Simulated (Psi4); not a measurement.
# PBE0/def2-SVP (sweep point 7) run of ZnHBr (SMILES [ZnH][Br])

What is the vertical ionisation energy of ZnHBr at PBE0/def2-SVP (sweep point 7)? 

Program for the calculation: Psi4 1.11.

5 further runs of the same task are left out: 1 that didn't finish, 4 set aside as unsound or not needed.

### 1 The structure to begin with

The species is ZnHBr (3 atoms), meant as a singlet with charge 0. As SMILES, `[ZnH][Br]`. The shape is that of a PBE0-D4/def2-TZVP optimisation.

Bond lengths: Zn1–Br2 2.242 Å, Zn1–H3 1.524 Å. Angles: Br2–Zn1–H3 180.0°.

### 2 The energy at PBE0/def2-SVP (sweep point 7)

File brhzn.in:

```
memory 1.6 GB

molecule {
  Zn    -0.193800    -0.111300    -0.118200
  Br     1.589400     0.729900     0.948500
  H     -1.406500    -0.683300    -0.843500
  units angstrom
  symmetry c1
}

set globals {
  basis def2-SVP
  puream true
  scf_type pk
  dft_radial_points 99
  dft_spherical_points 590
  d_convergence 1e-10
  e_convergence 1e-10
}

energy("pbe0")
print_variables()
```

Command:

```console
psi4 -i brhzn.in -o brhzn.out -n 1
```

brhzn.out:

```text
[...]
  Running in c1 symmetry.
[...]
  Nuclear repulsion =  263.194240811802160
[...]
  Multiplicity = 1
[...]
  Nalpha       = 33
  Nbeta        = 33
[...]
    Number of basis functions: 68
[...]
   @RKS iter   1: -4351.08914576569077   -2.68020e+00   3.72341e-02 ADIIS/DIIS
[...]
   @RKS iter  15: -4353.07823432295027   -4.54747e-12   2.14769e-11 DIIS
[...]
    Orbital Energies [Eh]
    ---------------------
    Doubly Occupied:
       1A   -483.168579     2A   -347.643531     3A    -62.602598
       4A    -56.391234     5A    -56.389594     6A    -56.389594
       7A    -42.394164     8A    -37.348807     9A    -37.348807
      10A    -37.347422    11A     -8.748204    12A     -6.558857
      13A     -6.552209    14A     -6.552209    15A     -4.919505
      16A     -3.296404    17A     -3.296404    18A     -3.294567
      19A     -2.645113    20A     -2.643085    21A     -2.643085
      22A     -2.637802    23A     -2.637801    24A     -0.765761
      25A     -0.557241    26A     -0.547664    27A     -0.547664
      28A     -0.547170    29A     -0.547170    30A     -0.375087
      31A     -0.326880    32A     -0.296955    33A     -0.296955
[...]
  @RKS Final Energy: -4353.07823432295027
   => Energetics <=
    Nuclear Repulsion Energy =            263.1942408118021604
    One-Electron Energy =               -6590.4446935993946681
    Two-Electron Energy =                2096.6345143792586896
    DFT Exchange-Correlation Energy =    -122.4622959146161492
    Empirical Dispersion Energy =           0.0000000000000000
    VV10 Nonlocal Energy =                  0.0000000000000000
    Total Energy =                      -4353.0782343229502658
[...]
 Multipole Moments:
 ------------------------------------------------------------------------------------
     Multipole            Electronic (a.u.)      Nuclear  (a.u.)        Total (a.u.)
 ------------------------------------------------------------------------------------
 L = 1.  Multiply by 2.5417464519 to convert [e a0] to [Debye]
 Dipole X            :         -0.0001050            0.0000684           -0.0000366
 Dipole Y            :         -0.0001549            0.0001010           -0.0000540
 Dipole Z            :          5.9620811           -6.6630711           -0.7009901
 Magnitude           :                                                    0.7009901
[...]
```

It took 9 s on 1 thread of Intel Xeon Platinum 8259CL at 2.50GHz (Skylake/Cascade Lake), shared host; peak memory 0.49 GiB.

### 3 The doublet cation

File brhzn.in:

```
memory 1.6 GB

molecule system {
  1 2
  Zn    -0.193800    -0.111300    -0.118200
  Br     1.589400     0.729900     0.948500
  H     -1.406500    -0.683300    -0.843500
  symmetry c1
}

set {
  basis def2-SVP
  reference uks
  puream true
  scf_type pk
  dft_radial_points 99
  dft_spherical_points 590
  d_convergence 1e-06
  e_convergence 1e-10
  maxiter 150
  level_shift 0.3
  level_shift_cutoff 1e-09
}

result, w = energy('pbe0', return_wfn=True)
```

Command:

```console
psi4 -i brhzn.in -o brhzn.out -n 1
```

brhzn.out:

```text
[...]
  Running in c1 symmetry.
[...]
  Nuclear repulsion =  263.194240811802160
[...]
  Multiplicity = 2
[...]
  Nalpha       = 33
  Nbeta        = 32
[...]
    Number of basis functions: 68
[...]
   @UKS iter   1: -4350.71583862457464   -2.30690e+00   3.67877e-02 ADIIS/DIIS/SHIFT
[...]
   @UKS iter  21: -4352.68016168768918   -4.63842e-11   3.98949e-08 DIIS/SHIFT
[...]
   @S^2 Observed:                7.524425883E-01
[...]
    Orbital Energies [Eh]
    ---------------------
    Alpha Occupied:
       1A   -483.527935     2A   -347.879054     3A    -62.961087
       4A    -56.753993     5A    -56.747565     6A    -56.746096
       7A    -42.629560     8A    -37.584451     9A    -37.583413
      10A    -37.583221    11A     -9.108486    12A     -6.928570
      13A     -6.911192    14A     -6.905039    15A     -5.155362
      16A     -3.532225    17A     -3.531885    18A     -3.530126
      19A     -3.011815    20A     -3.008829    21A     -3.003925
      22A     -2.991575    23A     -2.991345    24A     -1.119696
      25A     -0.799848    26A     -0.787220    27A     -0.783903
      28A     -0.780593    29A     -0.780581    30A     -0.663182
      31A     -0.662714    32A     -0.612255    33A     -0.535409
[...]
  @UKS Final Energy: -4352.68016168768918
   => Energetics <=
    Nuclear Repulsion Energy =            263.1942408118021604
    One-Electron Energy =               -6570.8784911835700768
    Two-Electron Energy =                2077.2288511129677318
    DFT Exchange-Correlation Energy =    -122.2247624288880559
    Empirical Dispersion Energy =           0.0000000000000000
    VV10 Nonlocal Energy =                  0.0000000000000000
    Total Energy =                      -4352.6801616876891785
[...]
 Multipole Moments:
 ------------------------------------------------------------------------------------
     Multipole            Electronic (a.u.)      Nuclear  (a.u.)        Total (a.u.)
 ------------------------------------------------------------------------------------
 L = 1.  Multiply by 2.5417464519 to convert [e a0] to [Debye]
 Dipole X            :         -0.0001194            0.0000684           -0.0000510
 Dipole Y            :         -0.0001635            0.0001010           -0.0000625
 Dipole Z            :          6.7152878           -6.6630711            0.0522167
 Magnitude           :                                                    0.0522168
[...]
```

Run time: 15 s. Hardware: 1 thread of Intel Xeon Platinum 8259CL at 2.50GHz (Skylake/Cascade Lake), shared host; peak memory 0.48 GiB.

### 4 Results

At PBE0/def2-SVP (sweep point 7):

| quantity | value |
| --- | --- |
| singlet ZnHBr: total energy | -4353.07823 Eh |
| singlet ZnHBr: dipole moment | 1.78 D |
| singlet ZnHBr: HOMO energy | -8.08 eV |
| singlet ZnHBr: LUMO energy | -0.26 eV |
| singlet ZnHBr: HOMO–LUMO gap | 7.82 eV |
| doublet cation: total energy | -4352.68016 Eh |
| doublet cation: HOMO energy (highest over α and β) | -14.56 eV |
| doublet cation: ⟨S²⟩ | 0.752 |
| vertical ionisation energy (to the doublet cation) | 10.832 eV |

**Reading.** Removing an electron at fixed nuclei costs 10.83 eV (1045 kJ/mol). −ε(HOMO) before ionisation, 8.08 eV, is 2.75 eV below this ionisation energy.
